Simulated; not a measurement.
# ReF3: the cost of one run

Method: DFT PBE, scalar-relativistic, plane waves, PAW.

## 1. The system as given

It takes space group P6/mmm (No. 191, hexagonal). Conventional cell: a = 3.754 Å, b = 3.754 Å, c = 3.962 Å, α = 90.00°, β = 90.00°, γ = 120.00°. Around Re (site symmetry 6/mmm) lie 8 F at 1.98 to 2.17 Å. F (site symmetry 6/mmm) is surrounded by 2 Re at 1.98 Å. F (site symmetry -6m2) has 3 F at 2.17 Å and 3 Re at 2.17 Å as nearest neighbours.

As a file:

```
CELL_PARAMETERS angstrom
3.75376 0.00000 0.00000
-1.87688 3.25086 0.00000
0.00000 0.00000 3.96171
ATOMIC_POSITIONS crystal
Re 0.00000 0.00000 0.00000
F 0.00000 0.00000 0.50000
F 0.33333 0.66667 0.00000
F 0.66667 0.33333 0.00000
```

This is candidate A: anti-Li3N type (P6/mmm, No. 191).

(A quick probe on a coarse mesh, which set the mesh and smearing, is not shown.)

## 3. A loose first relaxation (candidate A)

Contents of input.yaml:

```yaml
crystal:
  lattice:
    - [3.7537646299, 0.0, 0.0]
    - [-1.876882315, 3.2508555294, 0.0]
    - [0.0, 0.0, 3.9617090347]
  atoms:
    - { symbol: Re, position: [0.0, 0.0, 0.0], spin: 0.33 }
    - { symbol: F, position: [0.0, 0.0, 0.5] }
    - { symbol: F, position: [0.3333333333, 0.6666666667, 0.0] }
    - { symbol: F, position: [0.6666666667, 0.3333333333, 0.0] }
basis:
  ecutwfc: 420
kpoints:
  mp_grid: { grid: [6, 6, 4] }
hamiltonian:
  xc: pbe
scf:
  occupations: { method: gaussian, width: 0.1 }
  lower_state_search: "off"
output:
  forces: true
  stress: true
  eigenvalues: true
  populations: true
magnetization:
  spin_polarized: true
relax:
  adjacent_minimum: "off"
  f_tol: 0.04
  max_steps: 70
  cell: { stress_tol: 0.4 }
```

On the command line:

```sh
$ dft run input.yaml --threads 1 --pin off --max-ram 2560MiB --backend cpu --events-out ev --progress --plain --runs-dir out
```

**Question.** How long does this run take on 1 thread of Intel Xeon Platinum 8375C at 2.90GHz (Ice Lake), shared host, and how much memory does it need?

About 19 s, with a peak of 0.38 GiB.
